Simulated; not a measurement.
# MgTe: the cost of one run

Computed with an electronic-structure code (DFT PBE, scalar-relativistic, plane waves, PAW, unless a step's input says otherwise).

## (1) The structure to begin with

Symmetry: Fm-3m, No. 225, cubic system. Conventional cell: a = 5.976 Å, b = 5.976 Å, c = 5.976 Å, α = 90.00°, β = 90.00°, γ = 90.00°. Mg (site symmetry m-3m) has 6 Te at 2.99 Å as nearest neighbours. Around Te (site symmetry m-3m) lie 6 Mg at 2.99 Å.

Structure file:

```
Mg Te
1.0
    -2.11294    2.11294    2.98793
     2.11294   -2.11294    2.98793
     2.11294    2.11294   -2.98793
Mg Te
1 1
Cartesian
  0.0000 0.0000 2.9879
  0.0000 0.0000 0.0000
```

It is the end of an earlier relaxation with the same method, from a generated guess; it is a trial structure. At a tolerance of 0.02 Å it has space group Fm-3m (No. 225); it has 26.68 Å³/atom, an uncorrected energy of -0.82 eV/atom over the elements.

## (2) Electronic structure at the relaxed geometry

The input, input.yaml:

```yaml
crystal:
  lattice:
    - [-2.1129413297, 2.1129413297, 2.9879349294]
    - [2.1129413297, -2.1129413297, 2.9879349294]
    - [2.1129413297, 2.1129413297, -2.9879349294]
  atoms:
    - { symbol: Mg, position: [0.5, 0.5, 0.0] }
    - { symbol: Te, position: [0.0, 0.0, 0.0] }
basis:
  ecutwfc: 420
kpoints:
  mp_grid: { grid: [12, 12, 12] }
  band_path:
    path:
      - [[0.0, 0.0, 0.0], [0.50001201, -0.50001201, 0.0], [0.62500601, -0.37501802, 9.01e-06]]
      - [[0.37500901, -0.37500901, 0.37500901], [0.0, 0.0, 0.0], [0.49999399, -1.802e-05, 1.802e-05], [0.50001201, -0.50001201, 0.25000601], [0.50001201, -0.50001201, 0.0]]
    npoints: 14
hamiltonian:
  xc: pbe
scf:
  occupations: { method: gaussian, width: 0.02 }
  n_extra_bands: 6
output:
  forces: true
  stress: true
  eigenvalues: true
  populations: true
  dos: { projected: true, de: 0.02, nscf_kmesh: { grid: [18, 18, 18] } }
  bader: true
```

The run is started by

```console
> dft run input.yaml --threads 1 --pin off --max-ram 2560MiB --backend cpu --events-out ev --progress --plain --runs-dir out
```

What time and memory should one allow on 1 thread of Arm Neoverse V2, shared host?

About 27 s, with a peak of 0.52 GiB.
